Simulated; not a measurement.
# MnFeSi4: a trial structure relaxed, part 2 of 3

Aim: relax a trial structure of MnFeSi4 and see where it ends.

DFT PBE, scalar-relativistic, plane waves, PAW. Earlier steps stand in the parts before.

## (4) Relaxation on the finer mesh

The end of the coarse run is made exact in the group found at a tolerance of 0.06 Å and reduced to its primitive cell.

Input file input.yaml:

```yaml
crystal:
  lattice:
    - [6.0411042344, 0.0, 0.0]
    - [-3.0205521172, 5.2317497339, 0.0]
    - [0.0, 0.0, 4.2546756979]
  atoms:
    - { symbol: Mn, position: [0.6666666667, 0.3333333333, 0.5] }
    - { symbol: Fe, position: [0.6666666667, 0.3333333333, 0.0], spin: 2.7 }
    - { symbol: Si, position: [0.8730662225, 0.1269337775, 0.5] }
    - { symbol: Si, position: [0.8730662225, 0.7461324449, 0.5] }
    - { symbol: Si, position: [0.2538675551, 0.1269337775, 0.5] }
    - { symbol: Si, position: [0.3333333333, 0.6666666667, 0.5] }
basis:
  ecutwfc: 420
kpoints:
  mp_grid: { grid: [6, 6, 10] }
hamiltonian:
  xc: pbe
scf:
  occupations: { method: gaussian, width: 0.1 }
output:
  forces: true
  stress: true
  eigenvalues: true
  populations: true
magnetization:
  spin_polarized: true
relax:
  adjacent_minimum: "off"
  f_tol: 0.01
  max_steps: 80
  cell: { stress_tol: 0.05 }
```

Started as:

```console
$ dft run input.yaml --threads 1 --pin off --max-ram 2560MiB --backend cpu --events-out ev --progress --plain --runs-dir out
```

Standard output:

```text
Warning: RAYON_NUM_THREADS=1 ignored (pool sized by the plan → 1); use --threads N
Engine: dft, x86_64-unknown-linux-gnu
Pseudopotentials: kind: paw
Pseudopotential: Mn, paw, valence charge 15, recommended cutoff 420 eV (normal), Mn.paw
Pseudopotential: Fe, paw, valence charge 16, recommended cutoff 420 eV (normal), Fe.paw
Pseudopotential: Si, paw, valence charge 4, recommended cutoff 420 eV (normal), Si.paw
Functional definition: PBE
  parameter kappa = 0.804
  parameter beta = 0.06672455060314922
  exchange = pbe_x(kappa = kappa, mu = beta*pi^2/3)
  correlation = pbe_c(beta = beta)
Crystal: 6 atoms, lattice volume = 134.471 Å³
Basis set: ecut = 420 eV, 2625 PW (Γ), exchange–correlation on 90×90×60 points (8 copies of the dense FFT grid, shifted against one another)
Bands: 31, of which v1, the nominal top of the filled ones, is band 24 counted from 1 (23 counted from 0)
Symmetry: 12 space group operations
Space group: P-6m2 (ITA 187), of the structure as read, at distance tolerance 5.1e-5 Å
Magnetic group: BNS 187.209 (UNI 1439), of the structure as read, at distance tolerance 5.1e-5 Å
k-points: 42 of 360 (time reversal used)
Non-local potential: Mn, projectors of the file, l = 0: 3, l = 1: 2, l = 2: 3, l = 3: 1
Non-local potential: Fe, projectors of the file, l = 0: 3, l = 1: 2, l = 2: 3, l = 3: 1
Non-local potential: Si, projectors of the file, l = 0: 2, l = 1: 2, l = 2: 2
PAW form: soft (Blöchl's): semilocal exchange-correlation on the pseudo side does not see the compensation charge
PAW one-centre angular grid: Mn, 590 points (default); XC on 64 Gauss nodes
PAW one-centre angular grid: Fe, 590 points (default); XC on 64 Gauss nodes
PAW one-centre angular grid: Si, 110 points (default); XC on 64 Gauss nodes
Initial density: superposition of atomic densities (chi_scale 0.1, normalization cell)
Starting moments: Σ|m| = 2.7 μB on 1 of 6 sites
Initial wavefunctions: pseudopotential atomic-orbital guess
Functional: x = pbe(κ = 0.804, μ = 0.2195149727645171), c = pbe(β = 0.06672455060314922)
SCF iter   1: F=—  HF=-10913.397170 eV  |F-HF|=—  |Δ(HF+E_count)|=         —  Δρ=2.69e-2 (↑2.61e-2 ↓2.69e-2)  dr2=7.21e0  dr2_m=1.86e-1  M=2.844 μB ∫|m|=3.065 μB  β_m=0.30  ethr=3.10e-3  ⟨swp⟩=6.3  Hψ=12151  notcnv=0
Mixer restart at iter 1: flushing history
preconditioner: auto → Kerker (q_TF=auto, 2.290 Å⁻¹)  [metal: Δε(μ)=0.003 eV  Ē_g=5.316 eV  σ=0.100 eV  W_gap=0.02  n_scr=26 (ndim 8)  ℏωp=17.8 eV  f_vac=0.000  D(μ)=6.05/eV (n_scr^D=56)]
spin=Collinear: Kerker preconditioning applied to the charge; magnetization (m = ρ↑ − ρ↓) channel mixes plain (no charge-response kernel on spin).
SCF iter   2: F=—  HF=-10913.876883 eV  |F-HF|=—  |Δ(HF+E_count)|=   4.80e-1  Δρ=2.14e-2 (↑2.14e-2 ↓2.05e-2)  dr2=5.94e0  dr2_m=9.04e-2  M=2.786 μB ∫|m|=3.093 μB  β_m=0.65  ethr=3.10e-3  ⟨swp⟩=2.1  Hψ=3694  notcnv=0  defer=87
SCF iter   3: F=—  HF=-10916.073244 eV  |F-HF|=—  |Δ(HF+E_count)|=    2.20e0  Δρ=1.60e-2 (↑1.46e-2 ↓1.60e-2)  dr2=9.81e-1  dr2_m=4.13e-3  M=2.804 μB ∫|m|=3.132 μB  β_m=0.61  ethr=3.10e-3  ⟨swp⟩=4.4  Hψ=5950  notcnv=0  defer=100
SCF iter   4: F=—  HF=-10915.551658 eV  |F-HF|=—  |Δ(HF+E_count)|=   5.22e-1  Δρ=5.52e-3 (↑5.52e-3 ↓3.83e-3)  dr2=3.12e-1  dr2_m=2.11e-3  M=2.870 μB ∫|m|=3.168 μB  β_m=0.66  ethr=2.09e-3  ⟨swp⟩=3.0  Hψ=5561  notcnv=0  defer=85
SCF iter   5: F=—  HF=-10915.542004 eV  |F-HF|=—  |Δ(HF+E_count)|=   9.65e-3  Δρ=3.48e-3 (↑2.35e-3 ↓3.48e-3)  dr2=4.76e-2  dr2_m=1.13e-3  M=2.946 μB ∫|m|=3.185 μB  β_m=0.83  ethr=6.64e-4  ⟨swp⟩=2.1  Hψ=3767  notcnv=0  defer=85
SCF iter   6: F=—  HF=-10915.569594 eV  |F-HF|=—  |Δ(HF+E_count)|=         —  Δρ=5.56e-3 (↑2.77e-3 ↓5.56e-3)  dr2=8.77e-2  dr2_m=5.23e-3  M=3.065 μB ∫|m|=3.254 μB  β_m=0.83  ethr=1.01e-4  ⟨swp⟩=2.1  Hψ=4246  notcnv=0  defer=84
Mixer restart at iter 6: flushing history
SCF iter   7: F=—  HF=-10915.597995 eV  |F-HF|=—  |Δ(HF+E_count)|=   2.84e-2  Δρ=8.75e-3 (↑8.75e-3 ↓4.52e-3)  dr2=1.65e-1  dr2_m=1.18e-2  M=3.130 μB ∫|m|=3.287 μB  β_m=0.57  ethr=1.01e-4  ⟨swp⟩=2.5  Hψ=5424  notcnv=0  defer=81
SCF iter   8: F=—  HF=-10915.575510 eV  |F-HF|=—  |Δ(HF+E_count)|=   2.25e-2  Δρ=2.83e-3 (↑2.83e-3 ↓1.43e-3)  dr2=9.17e-3  dr2_m=3.64e-3  M=3.130 μB ∫|m|=3.291 μB  β_m=0.81  ethr=1.01e-4  ⟨swp⟩=2.0  Hψ=5394  notcnv=0  defer=83
SCF iter   9: F=—  HF=-10915.575820 eV  |F-HF|=—  |Δ(HF+E_count)|=   3.10e-4  Δρ=1.66e-3 (↑1.66e-3 ↓7.91e-4)  dr2=5.20e-3  dr2_m=9.98e-4  M=3.183 μB ∫|m|=3.335 μB  β_m=0.90  ethr=1.95e-5  ⟨swp⟩=2.1  Hψ=3782  notcnv=0  defer=83
SCF iter  10: F=—  HF=-10915.575861 eV  |F-HF|=—  |Δ(HF+E_count)|=   4.14e-5  Δρ=9.64e-4 (↑9.64e-4 ↓8.64e-4)  dr2=3.57e-3  dr2_m=1.19e-5  M=3.212 μB ∫|m|=3.362 μB  β_m=0.67  ethr=1.11e-5  ⟨swp⟩=2.1  Hψ=4442  notcnv=0  defer=84
SCF iter  11: F=—  HF=-10915.575657 eV  |F-HF|=—  |Δ(HF+E_count)|=   2.04e-4  Δρ=2.28e-4 (↑1.81e-4 ↓2.28e-4)  dr2=1.75e-4  dr2_m=3.80e-6  M=3.220 μB ∫|m|=3.371 μB  β_m=0.63  ethr=7.60e-6  ⟨swp⟩=2.0  Hψ=3864  notcnv=0  defer=84
SCF iter  12: F=—  HF=-10915.575697 eV  |F-HF|=—  |Δ(HF+E_count)|=   4.03e-5  Δρ=1.06e-4 (↑6.07e-5 ↓1.06e-4)  dr2=2.25e-5  dr2_m=3.02e-6  M=3.218 μB ∫|m|=3.369 μB  β_m=0.82  ethr=3.73e-7  ⟨swp⟩=2.1  Hψ=3554  notcnv=0  defer=83
SCF iter  13: F=—  HF=-10915.575750 eV  |F-HF|=—  |Δ(HF+E_count)|=   5.33e-5  Δρ=4.02e-5 (↑4.02e-5 ↓1.99e-5)  dr2=2.86e-6  dr2_m=7.44e-7  M=3.223 μB ∫|m|=3.374 μB  β_m=0.91  ethr=4.78e-8  ⟨swp⟩=2.0  Hψ=3859  notcnv=0  defer=83
SCF iter  14: F=—  HF=-10915.575754 eV  |F-HF|=—  |Δ(HF+E_count)|=   3.46e-6  Δρ=1.53e-5 (↑1.37e-5 ↓1.53e-5)  dr2=1.08e-6  dr2_m=1.13e-7  M=3.225 μB ∫|m|=3.376 μB  β_m=0.95  ethr=6.09e-9  ⟨swp⟩=2.2  Hψ=4165  notcnv=0  defer=83
SCF iter  15: F=—  HF=-10915.575755 eV  |F-HF|=—  |Δ(HF+E_count)|=   1.01e-6  Δρ=1.25e-5 (↑1.25e-5 ↓1.01e-5)  dr2=7.79e-7  dr2_m=1.54e-8  M=3.226 μB ∫|m|=3.377 μB  β_m=0.93  ethr=2.29e-9  ⟨swp⟩=2.0  Hψ=3881  notcnv=0  defer=83
SCF iter  16: F=—  HF=-10915.575755 eV  |F-HF|=—  |Δ(HF+E_count)|=         —  Δρ=5.33e-6 (↑1.34e-6 ↓5.33e-6)  dr2=5.72e-8  dr2_m=6.41e-9  M=3.227 μB ∫|m|=3.378 μB  β_m=0.93  ethr=1.66e-9  ⟨swp⟩=2.0  Hψ=3831  notcnv=0  defer=83
Mixer restart at iter 16: flushing history
SCF iter  17: F=—  HF=-10915.575755 eV  |F-HF|=—  |Δ(HF+E_count)|=   1.54e-8  Δρ=7.07e-6 (↑7.07e-6 ↓5.64e-6)  dr2=1.63e-7  dr2_m=2.42e-9  M=3.227 μB ∫|m|=3.378 μB  β_m=0.93  ethr=1.22e-10  ⟨swp⟩=2.0  Hψ=4644  notcnv=0  defer=83
SCF iter  18: F=—  HF=-10915.575755 eV  |F-HF|=—  |Δ(HF+E_count)|=   1.11e-8  Δρ=7.28e-7 (↑7.03e-7 ↓7.28e-7)  dr2=3.48e-9  dr2_m=2.87e-11  M=3.227 μB ∫|m|=3.378 μB  β_m=0.91  ethr=1.22e-10  ⟨swp⟩=2.0  Hψ=4614  notcnv=0  defer=83
SCF iter  19: F=-10915.575755 eV  HF=-10915.575755 eV  |F-HF|=5.99e-8  |Δ(HF+E_count)|=   2.74e-9  Δρ=5.13e-6 (↑1.89e-6 ↓5.13e-6)  dr2=6.47e-8  dr2_m=5.70e-9  M=3.227 μB ∫|m|=3.378 μB  ethr=7.41e-12  ⟨swp⟩=6.4  Hψ=9415  notcnv=0
SCF 1 converged in 19 iterations: F = -10915.575755 eV  dr2 = 6.47e-8
relax step   1: F+E_penalty+E_count = -10915.57575488 eV  Δ(F+E_penalty+E_count) = +0.000e0 eV  max|allowed force component| = 1.715e-2 eV/Å  Δτ_max = 0.0000 Å  P = +0.155 GPa  Ω = 134.471 Å³  (19 SCF iters, dr2 threshold 1.00e-7 eV, accepted)
[... 18 lines left out ...]
relax step   2: F+E_penalty+E_count = -10915.57587157 eV  Δ(F+E_penalty+E_count) = -1.167e-4 eV  max|allowed force component| = 8.634e-3 eV/Å  Δτ_max = 0.0002 Å  P = +0.059 GPa  Ω = 134.650 Å³  energy of the carried Pulay correction = -2.769e-5 eV  (9 SCF iters, dr2 threshold 1.05e-7 eV, accepted)
[... 14 lines left out ...]
relax step   3: F+E_penalty+E_count = -10915.57587969 eV  Δ(F+E_penalty+E_count) = -8.122e-6 eV  max|allowed force component| = 1.286e-3 eV/Å  Δτ_max = 0.0002 Å  P = +0.004 GPa  Ω = 134.768 Å³  energy of the carried Pulay correction = -4.593e-5 eV  (9 SCF iters, dr2 threshold 1.21e-8 eV, accepted)
[... 16 lines left out ...]
relax step   4: F+E_penalty+E_count = -10915.57592269 eV  Δ(F+E_penalty+E_count) = -4.300e-5 eV  max|allowed force component| = 1.325e-3 eV/Å  Δτ_max = 0.0000 Å  P = +0.004 GPa  Ω = 134.768 Å³  stress off target by 2.27e-2 GPa  SCF on the basis re-selected at this cell (its energy is not comparable with the rows above)  (10 SCF iters)
basis re-selected at this cell: Δ(F+E_penalty+E_count) = -4.300e-5 eV, ΔP = +0.000 GPa vs the last step (what re-selecting the basis moved, of the pressure what is left beyond the Pulay correction that the steps carried, after the strain that the cell walked since its last selection, with what the two solves' SCF thresholds leave and, on support functions, any second-order correction that the steps lacked; it is no measure of the basis error at this ecutwfc). This SCF's stress stands 2.27e-2 GPa from its target on what of the cell is left free (relax.cell.stress_tol is 5.00e-2 GPa) and its largest allowed force component is 1.32e-3 eV/Å (relax.f_tol is 1.00e-2 eV/Å): within both
SCF converged after 10 iterations
Magnetization: 3.2360 μB (25.1180 up, 21.8820 down)
Absolute magnetization: 3.3866 μB (∫|ρ↑−ρ↓|, with the PAW one-centre terms)
Spin contamination: 0.2669 ħ² per cell (⟨S²⟩ above its minimum at these occupations)
Per-site moments (μB) at R_I (Å): [(0.2802539902401465, 0.8779639570926788), (2.522434730649831, 0.8779639570926788), (0.0023719576596882936, 0.8914480853904365), (0.002371957659688235, 0.8914480853904365), (0.002371957659688406, 0.8914480853904361), (0.0533246544116378, 1.2587744597542438)]
Free energy (F): -10915.575923 eV
Harris-Foulkes:  -10915.575923 eV  (|F-HF|=2.00e-11)
Internal energy: -10915.542526 eV  (E = F + TS)
E sigma→0 (E₀):  -10915.559224 eV
Entropy (-TS):   -0.033396 eV (-5.566 meV/atom)
Fermi energy:    5.939080 eV
--- Per-component energies (eV) ---
  E_band       = -770.277146
  E_kinetic    = 811.787538
  E_local      = -8321.896220  (includes V_loc(G=0)·N_el)
  E_nonlocal   = 569.477215
  E_hartree    = 3630.127221
  E_xc         = -447.388618
  E_vxc        = -477.272918  (∫ρ·V_xc dr)
  E_paw        = -4719.022159  (= ΣΔE_a)
  E_vpaw       = -612.628222  (= ΣTr[D̂ρ^β])
  E_aug_tail   = 0.000934  (compensation charges beyond the density's cutoff)
  E_ewald      = -2438.628438
  E_smearing   = -0.033396  (= −TS)
  E_closure    = -0.000000  (closes the sum)
  Σ components = -10915.575923   (vs F -10915.575923, Δ=0.00e0)
--- Forces (eV/Å), atoms counted from 1 ---
  atom   1  Mn    -0.00000000    -0.00000000    -0.00000000
  atom   2  Fe     0.00000000    -0.00000000     0.00000000
  atom   3  Si    -0.00114727     0.00066237     0.00000000
  atom   4  Si    -0.00000000    -0.00132475    -0.00000000
  atom   5  Si     0.00114727     0.00066237    -0.00000000
  atom   6  Si     0.00000000     0.00000000     0.00000000
  max |Σ_I F_I| component: 2.31e-16 eV/Å
--- Stress (GPa, compression-positive) ---
       -0.005032       0.000000       0.000000
        0.000000      -0.005032      -0.000000
        0.000000      -0.000000       0.022655
  P = ⅓ Tr σ = 0.0042 GPa (0.042 kbar)
--- Band table (eV; the first three rows and the last of 84) ---
  k-point 0 ↑: bands = ["-82.9800", "-72.9335", "-49.1075", "-49.1075", "-48.9598", "-41.8710", "-41.6859", "-41.6859", "-4.9952", "-0.8058", "-0.1687", "-0.1687", "0.9367", "2.0667", "2.0667", "2.0733", "2.3378", "2.3378", "3.3041", "3.3041", "4.3470", "5.0330", "5.1483", "5.1483", "6.3334", "6.3334", "7.8525", "9.3190", "9.3190", "9.5537", "9.5537"]
[... 3 lines left out ...]
--- Relaxed structure (3 steps of the walk, 3 accepted, 1 SCFs on fresh bases) ---
  F+E_penalty+E_count = -10915.57592269 eV   max|allowed force component| = 1.325e-3 eV/Å   (the final SCF, on the basis selected at the relaxed cell)
  cell:  # Å, volume = 134.7681 Å³
    - [6.046260226640027, 0.0, 0.0]
    - [-3.0231301133200135, 5.236214954161722, 0.0]
    - [0.0, 0.0, 4.2567949434796555]
  atoms:
    - { symbol: Mn, position: [0.6666666666666665, 0.3333333333333333, 0.5000000000000001] }
    - { symbol: Fe, position: [0.6666666666666665, 0.3333333333333333, 0.0] }
    - { symbol: Si, position: [0.8730262495458567, 0.12697375045414339, 0.5000000000000001] }
    - { symbol: Si, position: [0.8730262495458566, 0.7460524990917132, 0.5000000000000001] }
    - { symbol: Si, position: [0.2539475009082867, 0.12697375045414339, 0.5000000000000001] }
    - { symbol: Si, position: [0.3333333333333333, 0.6666666666666667, 0.5000000000000001] }
--- Löwdin populations: 6 sites ---
  site symbol       q [e]    m [muB]
     0     Mn     14.8922     0.3409
     1     Fe     15.4070     2.8476
     2     Si      4.1050    -0.0137
     3     Si      4.1050    -0.0137
     4     Si      4.1050    -0.0137
     5     Si      3.8763     0.0864
  spilling = 0.010843 (of n_electrons = 47.000000)
```

Wall time 85 s (1 thread of Intel Xeon 6975P-C (Granite Rapids), shared host); peak memory 0.65 GiB.

Step by step:

```csv
step,energy from step 1 (eV/cell),largest force component (eV/Å),pressure (GPa),volume (Å³)
1,0.0000,0.0171,0.15,134.47
2,-0.0001,0.0086,0.06,134.65
3,-0.0001,0.0013,0.00,134.77
4,-0.0002,0.0013,0.00,134.77
```

Step 1 is the start. Step 4 repeats the geometry before it on a plane-wave basis chosen anew for that cell, so its energy need not be comparable with the rows above.

|  | before | after | change |
| --- | --- | --- | --- |
| a (Å) | 6.041 | 6.046 | +0.1 % |
| b (Å) | 6.041 | 6.046 | +0.1 % |
| c (Å) | 4.255 | 4.257 | 0.0 % |
| volume (Å³/atom) | 22.41 | 22.46 | +0.2 % |
| shortest distance (Å) | 2.127 | 2.128 | 0.0 % |
| space group (0.01 Å) | P-6m2 | P-6m2 | same |

The run keeps the 12 symmetry operations of the start, so it could not have lowered the symmetry.

By site:

| atom | moment in the atom's sphere (μB) | Löwdin electrons |
| --- | --- | --- |
| Mn1 | 0.28 | 14.89 |
| Fe2 | 2.52 | 15.41 |
| Si3 | 0.00 | 4.10 |
| Si4 | 0.00 | 4.10 |
| Si5 | 0.00 | 4.10 |
| Si6 | 0.05 | 3.88 |

The Löwdin counts miss 0.51 of the 47 electrons, which the atomic orbitals do not span, so they are no charges.

(Continued in part 3 of 3.)
